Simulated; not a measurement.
# InTeO2: what a guessed cell relaxes into

Aim: relax a trial structure of InTeO2 and see where it ends.

Program: an electronic-structure code. Level of theory: DFT PBE, scalar-relativistic, plane waves, PAW. These are calculated values, not measurements.

### Step 1. The starting structure

The structure is tetragonal, space group P4/mmm (No. 123). The conventional cell has a = 4.212 Å, b = 4.212 Å, c = 4.212 Å, α = 90.00°, β = 90.00°, γ = 90.00°. In (site symmetry 4/mmm) has 4 Te at 2.98 Å and 8 O at 2.98 Å in its first shell of neighbours. Te (site symmetry 4/mmm) is surrounded by 4 In at 2.98 Å and 8 O at 2.98 Å. Around O (site symmetry mmm) lie 4 In at 2.98 Å and 4 Te at 2.98 Å and 4 O at 2.98 Å.

Structure file:

```
In Te O
1.0
     4.21218    0.00000    0.00000
     0.00000    4.21218    0.00000
     0.00000    0.00000    4.21218
In Te O
1 1 2
Direct
  0.00000 0.00000 0.00000
  0.50000 0.50000 0.00000
  0.00000 0.50000 0.50000
  0.50000 0.00000 0.50000
```

The cell is invented: species swapped into a database cell of ZnCu2Ni (P4/mmm, No. 123), with Te on the Zn sites, O on the Cu sites and In on the Ni sites. Lengths come from tabulated atomic sizes and are only a guess.

### Step 2. The guess as it stands, on a coarse mesh

input.yaml reads:

```yaml
crystal:
  lattice:
    - [4.21218471, 0.0, 0.0]
    - [0.0, 4.21218471, 0.0]
    - [0.0, 0.0, 4.21218471]
  atoms:
    - { symbol: In, position: [0.0, 0.0, 0.0] }
    - { symbol: Te, position: [0.5, 0.5, 0.0] }
    - { symbol: O, position: [0.0, 0.5, 0.5] }
    - { symbol: O, position: [0.5, 0.0, 0.5] }
basis:
  ecutwfc: 420
kpoints:
  mp_grid: { grid: [4, 4, 4] }
hamiltonian:
  xc: pbe
scf:
  occupations: { method: gaussian, width: 0.1 }
  lower_state_search: "off"
output:
  forces: true
  stress: true
  eigenvalues: true
```

Launch:

```
$ dft run input.yaml --threads 1 --pin off --max-ram 2560MiB --backend cpu --events-out ev --progress --plain --runs-dir out
```

What it wrote, shortened:

```text
Warning: RAYON_NUM_THREADS=1 ignored (pool sized by the plan → 1); use --threads N
[...]
Pseudopotentials: kind: paw
Pseudopotential: In, paw, valence charge 13, recommended cutoff 420 eV (normal), In.paw
Pseudopotential: Te, paw, valence charge 16, recommended cutoff 420 eV (normal), Te.paw
Pseudopotential: O, paw, valence charge 6, recommended cutoff 420 eV (normal), O.paw
Functional definition: PBE
[...]
Crystal: 4 atoms, lattice volume = 74.735 Å³
Basis set: ecut = 420 eV, 1419 PW (Γ), exchange–correlation on 60×60×60 points (8 copies of the dense FFT grid, shifted against one another)
Bands: 25, of which v1, the nominal top of the filled ones, is band 21 counted from 1 (20 counted from 0)
Symmetry: 16 space group operations
Space group: P4/mmm (ITA 123), of the structure as read, at distance tolerance 4.2e-5 Å
k-points: 18 of 64
[...]
SCF iter   1: F=—  HF=-13705.814451 eV  |F-HF|=—  |Δ(HF+E_count)|=         —  Δρ=7.11e-3  dr2=6.14e-2  ethr=1.77e-3  ⟨swp⟩=6.6  Hψ=2093  notcnv=0
[...]
SCF iter   7: F=-13705.806327 eV  HF=-13705.806327 eV  |F-HF|=5.63e-9  |Δ(HF+E_count)|=   3.07e-8  Δρ=5.72e-6  dr2=3.48e-8  ethr=2.44e-10  ⟨swp⟩=4.7  Hψ=1910  notcnv=0
[...]
SCF converged after 7 iterations
Free energy (F): -13705.806327 eV
[...]
E sigma→0 (E₀):  -13705.791863 eV
Entropy (-TS):   -0.028929 eV (-7.232 meV/atom)
Fermi energy:    7.752484 eV
[...]
--- Forces (eV/Å), atoms counted from 1 ---
  atom   1  In    -0.00000000     0.00000000     0.00000000
  atom   2  Te     0.00000000     0.00000000     0.00000000
  atom   3  O      0.00000000     0.00000000     0.00000000
  atom   4  O      0.00000000     0.00000000     0.00000000
[...]
--- Stress (GPa, compression-positive) ---
       -2.986507       0.000000       0.000000
        0.000000      -2.986507       0.000000
        0.000000       0.000000     -26.089599
  P = ⅓ Tr σ = -10.6875 GPa (-106.875 kbar)
--- Band table (eV; the first three rows and the last of 18) ---
  k-point 0: bands = ["-29.9341", "-29.8860", "-29.8860", "-29.8056", "-29.7941", "-8.6076", "-7.7246", "-6.4270", "-6.4235", "-6.3196", "-6.2623", "-6.2623", "-3.2253", "4.2561", "4.3197", "4.3197", "5.7945", "6.6291", "7.3825", "7.3825", "8.0842", "8.0842", "9.7204", "13.5939", "15.1927"]
[...]
```

Run time: 6 s. Hardware: 1 thread of Intel Xeon at 2.50GHz (Skylake/Cascade Lake), shared host; peak memory 0.37 GiB.

The probe gives pressure -10.7 GPa, largest force 0.00 eV/Å, gap on this mesh none (metal). A guess like this is first relaxed loosely on the coarse mesh.

### Step 3. A loose first relaxation

Edit input.yaml of step 2 so:

```diff
@@ -23 +23,6 @@
   eigenvalues: true
+relax:
+  adjacent_minimum: "off"
+  f_tol: 0.04
+  max_steps: 70
+  cell: { stress_tol: 0.4 }
```

Launch:

```
$ dft run input.yaml --threads 1 --pin off --max-ram 2560MiB --backend cpu --events-out ev --progress --plain --runs-dir out
```

What it wrote:

```text
Warning: RAYON_NUM_THREADS=1 ignored (pool sized by the plan → 1); use --threads N
Engine: dft, x86_64-unknown-linux-gnu
[... 5 set-up lines as earlier in the session ...]
  parameter kappa = 0.804
  parameter beta = 0.06672455060314922
  exchange = pbe_x(kappa = kappa, mu = beta*pi^2/3)
  correlation = pbe_c(beta = beta)
Crystal: 4 atoms, lattice volume = 74.735 Å³
Basis set: ecut = 420 eV, 1419 PW (Γ), exchange–correlation on 60×60×60 points (8 copies of the dense FFT grid, shifted against one another)
Bands: 25, of which v1, the nominal top of the filled ones, is band 21 counted from 1 (20 counted from 0)
[... 2 set-up lines as earlier in the session ...]
k-points: 18 of 64
Non-local potential: In, projectors of the file, l = 0: 2, l = 1: 2, l = 2: 2, l = 3: 2
Non-local potential: Te, projectors of the file, l = 0: 2, l = 1: 2, l = 2: 2, l = 3: 2
Non-local potential: O, projectors of the file, l = 0: 2, l = 1: 2, l = 2: 1
PAW form: soft (Blöchl's): semilocal exchange-correlation on the pseudo side does not see the compensation charge
PAW one-centre angular grid: In, 590 points (default); XC on 64 Gauss nodes
PAW one-centre angular grid: Te, 590 points (default); XC on 64 Gauss nodes
PAW one-centre angular grid: O, 110 points (default); XC on 64 Gauss nodes
Initial density: superposition of atomic densities (neutral atoms: chi_scale 0, normalization atom), corrected by the library's trained network
Initial wavefunctions: pseudopotential atomic-orbital guess
Functional: x = pbe(κ = 0.804, μ = 0.2195149727645171), c = pbe(β = 0.06672455060314922)
SCF iter   1: F=—  HF=-13705.814451 eV  |F-HF|=—  |Δ(HF+E_count)|=         —  Δρ=7.11e-3  dr2=6.14e-2  ethr=1.77e-3  ⟨swp⟩=6.6  Hψ=2093  notcnv=0
preconditioner: auto → Kerker (q_TF=auto, 2.469 Å⁻¹)  [metal: Δε(μ)=0.063 eV  Ē_g=11.342 eV  σ=0.100 eV  W_gap=0.32  n_scr=18 (ndim 8)  ℏωp=23.9 eV  f_vac=0.000  D(μ)=5.63/eV (n_scr^D=80)]
SCF iter   2: F=—  HF=-13705.808286 eV  |F-HF|=—  |Δ(HF+E_count)|=   6.16e-3  Δρ=3.49e-3  dr2=1.69e-2  ethr=1.50e-4  ⟨swp⟩=1.1  Hψ=595  notcnv=0
SCF iter   3: F=—  HF=-13705.806555 eV  |F-HF|=—  |Δ(HF+E_count)|=   1.73e-3  Δρ=6.35e-4  dr2=5.71e-4  ethr=4.12e-5  ⟨swp⟩=1.4  Hψ=454  notcnv=0
SCF iter   4: F=—  HF=-13705.806453 eV  |F-HF|=—  |Δ(HF+E_count)|=   1.02e-4  Δρ=1.94e-4  dr2=6.80e-5  ethr=1.39e-6  ⟨swp⟩=2.7  Hψ=811  notcnv=0
SCF iter   5: F=—  HF=-13705.806328 eV  |F-HF|=—  |Δ(HF+E_count)|=   1.25e-4  Δρ=6.45e-5  dr2=6.42e-6  ethr=1.66e-7  ⟨swp⟩=2.1  Hψ=554  notcnv=0
SCF iter   6: F=—  HF=-13705.806327 eV  |F-HF|=—  |Δ(HF+E_count)|=   3.79e-7  Δρ=2.32e-5  dr2=8.01e-7  ethr=1.57e-8  ⟨swp⟩=2.4  Hψ=740  notcnv=0
SCF iter   7: F=-13705.806327 eV  HF=-13705.806327 eV  |F-HF|=5.63e-9  |Δ(HF+E_count)|=   3.07e-8  Δρ=5.72e-6  dr2=3.48e-8  ethr=2.44e-10  ⟨swp⟩=4.7  Hψ=1910  notcnv=0
SCF 1 converged in 7 iterations: F = -13705.806327 eV  dr2 = 3.48e-8
relax step   1: F+E_penalty+E_count = -13705.80632742 eV  Δ(F+E_penalty+E_count) = +0.000e0 eV  max|allowed force component| = 1.684e-29 eV/Å  Δτ_max = 0.0000 Å  P = -10.688 GPa  Ω = 74.735 Å³  (7 SCF iters, dr2 threshold 1.00e-7 eV, accepted)
Crystal: 4 atoms, lattice volume = 70.412 Å³
Basis set: ecut = 420 eV, 1345 PW (Γ), exchange–correlation on 60×60×60 points (8 copies of the dense FFT grid, shifted against one another)
Initial density: handed on by an earlier stage of this run
Initial wavefunctions: those handed on with the density
iter 1 solved again at ethr=3.16e-4 eV; its pass at ethr=3.10e-3 eV (dr2=1.30e-1 eV) is discarded
SCF iter   1: F=—  HF=-13706.432925 eV  |F-HF|=—  |Δ(HF+E_count)|=         —  Δρ=1.24e-2  dr2=1.30e-1  ethr=3.16e-4  ⟨swp⟩=1.0  Hψ=2410  notcnv=0
preconditioner: auto → Kerker (q_TF=auto, 2.493 Å⁻¹)  [metal: Δε(μ)=0.025 eV  Ē_g=11.666 eV  σ=0.100 eV  W_gap=0.14  n_scr=18 (ndim 8)  ℏωp=24.6 eV  f_vac=0.000  D(μ)=4.52/eV (n_scr^D=48)]
SCF iter   2: F=—  HF=-13706.420211 eV  |F-HF|=—  |Δ(HF+E_count)|=   1.27e-2  Δρ=6.07e-3  dr2=3.84e-2  ethr=3.16e-4  ⟨swp⟩=1.0  Hψ=450  notcnv=0
SCF iter   3: F=—  HF=-13706.415408 eV  |F-HF|=—  |Δ(HF+E_count)|=   4.80e-3  Δρ=1.18e-3  dr2=9.04e-4  ethr=9.36e-5  ⟨swp⟩=1.2  Hψ=455  notcnv=0
SCF iter   4: F=—  HF=-13706.415366 eV  |F-HF|=—  |Δ(HF+E_count)|=   4.26e-5  Δρ=6.26e-4  dr2=1.28e-4  ethr=2.21e-6  ⟨swp⟩=2.1  Hψ=587  notcnv=0
SCF iter   5: F=—  HF=-13706.415274 eV  |F-HF|=—  |Δ(HF+E_count)|=   9.22e-5  Δρ=1.35e-4  dr2=1.66e-5  ethr=3.13e-7  ⟨swp⟩=1.5  Hψ=459  notcnv=0
SCF iter   6: F=—  HF=-13706.415274 eV  |F-HF|=—  |Δ(HF+E_count)|=   4.37e-7  Δρ=7.65e-5  dr2=1.86e-6  ethr=4.04e-8  ⟨swp⟩=2.1  Hψ=581  notcnv=0
SCF iter   7: F=-13706.415274 eV  HF=-13706.415274 eV  |F-HF|=2.78e-8  |Δ(HF+E_count)|=   6.11e-8  Δρ=1.12e-5  dr2=1.26e-7  ethr=9.76e-10  ⟨swp⟩=6.5  Hψ=2005  notcnv=0
SCF 2 converged in 7 iterations: F = -13706.415274 eV  dr2 = 1.26e-7
relax step   2: F+E_penalty+E_count = -13706.41527397 eV  Δ(F+E_penalty+E_count) = -6.089e-1 eV  max|allowed force component| = 1.267e-29 eV/Å  Δτ_max = 0.0000 Å  P = -9.434 GPa  Ω = 70.412 Å³  energy of the carried Pulay correction = +1.021e-2 eV  (7 SCF iters, dr2 threshold 4.00e-7 eV, accepted)
Crystal: 4 atoms, lattice volume = 66.715 Å³
Basis set: ecut = 420 eV, 1313 PW (Γ), exchange–correlation on 60×60×60 points (8 copies of the dense FFT grid, shifted against one another)
iter 1 solved again at ethr=1.62e-4 eV; its pass at ethr=3.10e-3 eV (dr2=6.66e-2 eV) is discarded
SCF iter   1: F=—  HF=-13706.963701 eV  |F-HF|=—  |Δ(HF+E_count)|=         —  Δρ=8.82e-3  dr2=6.65e-2  ethr=1.62e-4  ⟨swp⟩=1.1  Hψ=2413  notcnv=0
preconditioner: auto → Kerker (q_TF=auto, 2.516 Å⁻¹)  [metal: Δε(μ)=0.043 eV  Ē_g=11.906 eV  σ=0.100 eV  W_gap=0.24  n_scr=18 (ndim 8)  ℏωp=25.3 eV  f_vac=0.000  D(μ)=3.85/eV (n_scr^D=30)]
SCF iter   2: F=—  HF=-13706.956613 eV  |F-HF|=—  |Δ(HF+E_count)|=   7.09e-3  Δρ=4.25e-3  dr2=1.97e-2  ethr=1.62e-4  ⟨swp⟩=1.0  Hψ=450  notcnv=0
SCF iter   3: F=—  HF=-13706.953902 eV  |F-HF|=—  |Δ(HF+E_count)|=   2.71e-3  Δρ=8.48e-4  dr2=8.85e-4  ethr=4.81e-5  ⟨swp⟩=1.6  Hψ=492  notcnv=0
SCF iter   4: F=—  HF=-13706.953799 eV  |F-HF|=—  |Δ(HF+E_count)|=   1.03e-4  Δρ=1.88e-4  dr2=4.19e-5  ethr=2.16e-6  ⟨swp⟩=2.1  Hψ=582  notcnv=0
SCF iter   5: F=—  HF=-13706.953731 eV  |F-HF|=—  |Δ(HF+E_count)|=   6.79e-5  Δρ=8.75e-5  dr2=8.33e-6  ethr=1.02e-7  ⟨swp⟩=2.3  Hψ=682  notcnv=0
SCF iter   6: F=—  HF=-13706.953731 eV  |F-HF|=—  |Δ(HF+E_count)|=   2.76e-7  Δρ=2.24e-5  dr2=4.67e-7  ethr=2.03e-8  ⟨swp⟩=2.4  Hψ=666  notcnv=0
SCF iter   7: F=-13706.953731 eV  HF=-13706.953731 eV  |F-HF|=2.06e-9  |Δ(HF+E_count)|=   5.56e-8  Δρ=5.89e-6  dr2=2.42e-8  ethr=9.76e-10  ⟨swp⟩=6.3  Hψ=1939  notcnv=0
SCF 3 converged in 7 iterations: F = -13706.953731 eV  dr2 = 2.42e-8
relax step   3: F+E_penalty+E_count = -13706.95373099 eV  Δ(F+E_penalty+E_count) = -5.385e-1 eV  max|allowed force component| = 6.163e-30 eV/Å  Δτ_max = 0.0000 Å  P = -7.440 GPa  Ω = 66.715 Å³  energy of the carried Pulay correction = +1.939e-2 eV  (7 SCF iters, dr2 threshold 4.00e-7 eV, accepted)
[... from here on, the SCF cycles and remarks between the steps are left out ...]
relax step   4: F+E_penalty+E_count = -13707.33334610 eV  Δ(F+E_penalty+E_count) = -3.796e-1 eV  max|allowed force component| = 5.867e-30 eV/Å  Δτ_max = 0.0000 Å  P = -3.562 GPa  Ω = 63.003 Å³  energy of the carried Pulay correction = +2.914e-2 eV  (6 SCF iters, dr2 threshold 4.00e-7 eV, accepted)
relax step   5: F+E_penalty+E_count = -13707.55359321 eV  Δ(F+E_penalty+E_count) = -2.202e-1 eV  max|allowed force component| = 2.367e-30 eV/Å  Δτ_max = 0.0000 Å  P = -0.141 GPa  Ω = 60.556 Å³  energy of the carried Pulay correction = +3.573e-2 eV  (6 SCF iters, dr2 threshold 4.00e-7 eV, accepted)
relax step   6: F+E_penalty+E_count = -13707.64156514 eV  Δ(F+E_penalty+E_count) = -8.797e-2 eV  max|allowed force component| = 2.465e-30 eV/Å  Δτ_max = 0.0000 Å  P = -0.022 GPa  Ω = 60.330 Å³  energy of the carried Pulay correction = +3.594e-2 eV  (6 SCF iters, dr2 threshold 4.00e-7 eV, accepted)
relax step   7: F+E_penalty+E_count = -13707.66033789 eV  Δ(F+E_penalty+E_count) = -1.877e-2 eV  max|allowed force component| = 9.466e-30 eV/Å  Δτ_max = 0.0000 Å  P = +0.323 GPa  Ω = 59.929 Å³  energy of the carried Pulay correction = +3.677e-2 eV  (6 SCF iters, dr2 threshold 4.00e-7 eV, accepted)
relax step   8: F+E_penalty+E_count = -13707.66696752 eV  Δ(F+E_penalty+E_count) = -6.630e-3 eV  max|allowed force component| = 2.367e-30 eV/Å  Δτ_max = 0.0000 Å  P = -0.107 GPa  Ω = 60.186 Å³  energy of the carried Pulay correction = +3.615e-2 eV  (6 SCF iters, dr2 threshold 4.00e-7 eV, accepted)
relax step   9: F+E_penalty+E_count = -13707.66789840 eV  Δ(F+E_penalty+E_count) = -9.309e-4 eV  max|allowed force component| = 3.155e-30 eV/Å  Δτ_max = 0.0000 Å  P = -0.022 GPa  Ω = 60.127 Å³  energy of the carried Pulay correction = +3.629e-2 eV  (6 SCF iters, dr2 threshold 4.00e-7 eV, accepted)
relax step  10: F+E_penalty+E_count = -13707.67147036 eV  Δ(F+E_penalty+E_count) = -3.572e-3 eV  max|allowed force component| = 3.550e-30 eV/Å  Δτ_max = 0.0000 Å  P = -0.001 GPa  Ω = 60.127 Å³  stress off target by 4.20e-1 GPa  SCF on the basis re-selected at this cell (its energy is not comparable with the rows above)  (6 SCF iters)
relax step  11: F+E_penalty+E_count = -13707.67176826 eV  Δ(F+E_penalty+E_count) = -2.979e-4 eV  max|allowed force component| = 2.367e-30 eV/Å  Δτ_max = 0.0000 Å  P = -0.002 GPa  Ω = 60.130 Å³  energy of the carried Pulay correction = -7.425e-6 eV  (6 SCF iters, dr2 threshold 4.00e-7 eV, accepted)
iter 1 solved again at ethr=1.37e-7 eV; its pass at ethr=3.10e-3 eV (dr2=5.60e-5 eV) is discarded
SCF iter   1: F=—  HF=-13707.672008 eV  |F-HF|=—  |Δ(HF+E_count)|=         —  Δρ=1.18e-5  dr2=1.31e-8  ethr=1.37e-7  ⟨swp⟩=3.3  Hψ=3260  notcnv=0
eigensolver tolerance schedule: the retry pair's looser diagonalisation over-reported the residual by 4267.49 of it (diagonalisation noise at 0.23 of the residual, at the tolerance the schedule requests for it); recorded, not acted on — ethr = c·dr2/N_el stays at c = 1.0e-1
preconditioner: auto → Kerker (q_TF=auto, 2.560 Å⁻¹)  [metal: Δε(μ)=0.084 eV  Ē_g=12.350 eV  σ=0.100 eV  W_gap=0.45  n_scr=18 (ndim 8)  ℏωp=26.7 eV  f_vac=0.000  D(μ)=4.04/eV (n_scr^D=38)]
SCF iter   2: F=—  HF=-13707.671928 eV  |F-HF|=—  |Δ(HF+E_count)|=   7.95e-5  Δρ=6.76e-6  dr2=3.69e-9  ethr=3.20e-11  ⟨swp⟩=3.0  Hψ=1004  notcnv=0
iter 3 did not close the SCF: its close was put off for the readings that it lacked (scf_convergence_deferred on its scf_iter line)
SCF iter   3: F=-13707.671928 eV  HF=-13707.671928 eV  |F-HF|=1.64e-10  |Δ(HF+E_count)|=   1.53e-8  Δρ=9.66e-7  dr2=2.64e-10  ethr=8.99e-12  ⟨swp⟩=2.0  Hψ=729  notcnv=0
iter 4 did not close the SCF: its close was put off for the readings that it lacked (scf_convergence_deferred on its scf_iter line)
SCF iter   4: F=-13707.671928 eV  HF=-13707.671928 eV  |F-HF|=4.73e-11  |Δ(HF+E_count)|=  2.67e-10  Δρ=3.33e-7  dr2=7.87e-11  ethr=1.00e-12  ⟨swp⟩=2.0  Hψ=730  notcnv=0
iter 5 did not close the SCF: its close was put off for the readings that it lacked (scf_convergence_deferred on its scf_iter line)
SCF iter   5: F=-13707.671928 eV  HF=-13707.671928 eV  |F-HF|=9.09e-12  |Δ(HF+E_count)|=  1.46e-11  Δρ=7.64e-8  dr2=8.49e-12  ethr=1.00e-12  ⟨swp⟩=1.0  Hψ=450  notcnv=0
iter 6 did not close the SCF: its close was put off for the readings that it lacked (scf_convergence_deferred on its scf_iter line)
SCF iter   6: F=-13707.671928 eV  HF=-13707.671928 eV  |F-HF|=5.46e-12  |Δ(HF+E_count)|=  5.46e-12  Δρ=2.02e-8  dr2=3.85e-13  ethr=1.00e-12  ⟨swp⟩=1.0  Hψ=450  notcnv=0
SCF iter   7: F=-13707.671928 eV  HF=-13707.671928 eV  |F-HF|=1.82e-12  |Δ(HF+E_count)|=  3.64e-12  Δρ=5.43e-9  dr2=1.46e-14  ethr=1.00e-12  ⟨swp⟩=1.6  Hψ=1145  notcnv=0
SCF 12 converged in 7 iterations: F = -13707.671928 eV  dr2 = 1.46e-14
relax step  12: F+E_penalty+E_count = -13707.67192808 eV  Δ(F+E_penalty+E_count) = -1.598e-4 eV  max|allowed force component| = 2.465e-30 eV/Å  Δτ_max = 0.0000 Å  P = -0.001 GPa  Ω = 60.130 Å³  stress off target by 1.57e-2 GPa  SCF on the basis re-selected at this cell (its energy is not comparable with the rows above)  (7 SCF iters)
basis re-selected at this cell: Δ(F+E_penalty+E_count) = -1.598e-4 eV, ΔP = +0.001 GPa vs the last step (what re-selecting the basis moved, of the pressure what is left beyond the Pulay correction that the steps carried, after the strain that the cell walked since its last selection, with what the two solves' SCF thresholds leave and, on support functions, any second-order correction that the steps lacked; it is no measure of the basis error at this ecutwfc). This SCF's stress stands 1.57e-2 GPa from its target on what of the cell is left free (relax.cell.stress_tol is 4.00e-1 GPa) and its largest allowed force component is 2.47e-30 eV/Å (relax.f_tol is 4.00e-2 eV/Å): within both
SCF converged after 7 iterations
Free energy (F): -13707.671928 eV
Harris-Foulkes:  -13707.671928 eV  (|F-HF|=1.82e-12)
Internal energy: -13707.651752 eV  (E = F + TS)
E sigma→0 (E₀):  -13707.661840 eV
Entropy (-TS):   -0.020176 eV (-5.044 meV/atom)
Fermi energy:    11.975683 eV
--- Per-component energies (eV) ---
  E_band       = -181.914519
  E_kinetic    = 765.632406
  E_local      = -2266.372994  (includes V_loc(G=0)·N_el)
  E_nonlocal   = 152.949793
  E_hartree    = 1152.311188
  E_xc         = -486.319544
  E_vxc        = -390.433828  (∫ρ·V_xc dr)
  E_paw        = -9128.880111  (= ΣΔE_a)
  E_vpaw       = -748.316626  (= ΣTr[D̂ρ^β])
  E_aug_tail   = 0.004354  (compensation charges beyond the density's cutoff)
  E_ewald      = -3896.976844
  E_smearing   = -0.020176  (= −TS)
  E_closure    = -0.000000  (closes the sum)
  Σ components = -13707.671928   (vs F -13707.671928, Δ=0.00e0)
--- Forces (eV/Å), atoms counted from 1 ---
  atom   1  In     0.00000000     0.00000000     0.00000000
  atom   2  Te     0.00000000     0.00000000     0.00000000
  atom   3  O      0.00000000    -0.00000000     0.00000000
  atom   4  O      0.00000000     0.00000000     0.00000000
  max |Σ_I F_I| component: 2.76e-30 eV/Å
--- Stress (GPa, compression-positive) ---
       -0.008944       0.000000       0.000000
        0.000000      -0.008944       0.000000
        0.000000       0.000000       0.015698
  P = ⅓ Tr σ = -0.0007 GPa (-0.007 kbar)
--- Band table (eV; the first three rows and the last of 18) ---
  k-point 0: bands = ["-26.2881", "-26.2681", "-26.2591", "-26.2038", "-26.2038", "-6.7015", "-5.5783", "-2.8247", "-2.4972", "-2.3222", "-2.3222", "-2.2134", "0.6332", "5.5878", "5.5878", "8.1616", "8.9185", "8.9508", "8.9508", "9.9169", "13.6984", "13.6984", "15.9580", "19.1705", "19.3208"]
  k-point 1: bands = ["-26.2871", "-26.2668", "-26.2167", "-26.2158", "-26.2158", "-6.3096", "-5.3858", "-2.5807", "-2.4825", "-2.4585", "-2.4585", "-2.3241", "0.6239", "6.4707", "6.4707", "7.2637", "9.0001", "9.3381", "9.3381", "10.0514", "12.1959", "12.2487", "12.2487", "18.0397", "19.3479"]
  k-point 2: bands = ["-26.2861", "-26.2654", "-26.2277", "-26.2277", "-26.1742", "-5.8404", "-5.1683", "-2.5878", "-2.5878", "-2.4677", "-2.4596", "-2.3652", "0.4753", "7.9527", "8.1765", "8.1765", "8.2423", "8.4093", "9.7694", "9.7694", "9.9770", "9.9770", "13.0878", "13.5146", "18.8399"]
  k-point 17: bands = ["-26.2865", "-26.2637", "-26.2283", "-26.2283", "-26.1735", "-5.5614", "-5.5614", "-2.5906", "-2.3820", "-2.3123", "-2.3123", "-2.2422", "1.6203", "4.7288", "5.7445", "5.7445", "6.8373", "9.6831", "9.7275", "9.9541", "12.8951", "13.6280", "13.6280", "16.4765", "19.7420"]
--- Relaxed structure (10 steps of the walk, 10 accepted, 2 SCFs on fresh bases) ---
  F+E_penalty+E_count = -13707.67192808 eV   max|allowed force component| = 2.465e-30 eV/Å   (the final SCF, on the basis selected at the relaxed cell)
  cell:  # Å, volume = 60.1299 Å³
    - [4.412821828606805, -3.2500067811534605e-34, 0.0]
    - [-7.101866669927932e-34, 4.412821828606805, 0.0]
    - [0.0, 0.0, 3.087863018459233]
  atoms:
    - { symbol: In, position: [5.9021122948166734e-36, 2.2421529622065924e-37, 0.0] }
    - { symbol: Te, position: [0.5, 0.5, 0.0] }
    - { symbol: O, position: [-9.15371374156399e-36, 0.5, 0.49999999999999994] }
    - { symbol: O, position: [0.5, 2.9563977214624696e-38, 0.49999999999999994] }
```

It took 70 s on 1 thread of Intel Xeon at 2.50GHz (Skylake/Cascade Lake), shared host; peak memory 0.39 GiB.

The steps of the relaxation:

| step | energy from step 1 (eV/cell) | largest force component (eV/Å) | pressure (GPa) | volume (Å³) |
| --- | --- | --- | --- | --- |
| 1 | 0.0000 | 0.0000 | -10.69 | 74.73 |
| 2 | -0.6089 | 0.0000 | -9.43 | 70.41 |
| 3 | -1.1474 | 0.0000 | -7.44 | 66.71 |
| 4 | -1.5270 | 0.0000 | -3.56 | 63.00 |
| 5 | -1.7473 | 0.0000 | -0.14 | 60.56 |
| 6 | -1.8352 | 0.0000 | -0.02 | 60.33 |
| 7 | -1.8540 | 0.0000 | 0.32 | 59.93 |
| 8 | -1.8606 | 0.0000 | -0.11 | 60.19 |
| 9 | -1.8616 | 0.0000 | -0.02 | 60.13 |
| 10 | -1.8651 | 0.0000 | 0.00 | 60.13 |
| 11 | -1.8654 | 0.0000 | 0.00 | 60.13 |
| 12 | -1.8656 | 0.0000 | 0.00 | 60.13 |

Step 1 is the start. Steps 10, 12 each repeat the geometry before them on a plane-wave basis chosen anew, so the energy can jump there without any move.

|  | before | after | change |
| --- | --- | --- | --- |
| a (Å) | 4.212 | 4.413 | +4.8 % |
| b (Å) | 4.212 | 4.413 | +4.8 % |
| c (Å) | 4.212 | 3.088 | -26.7 % |
| volume (Å³/atom) | 18.68 | 15.03 | -19.5 % |
| shortest distance (Å) | 2.978 | 2.693 | -9.6 % |
| space group (0.01 Å) | P4/mmm | P4/mmm | same |

The run keeps the 16 symmetry operations of the start, so it could not have lowered the symmetry.

(Part 1 of 2 ends here.)
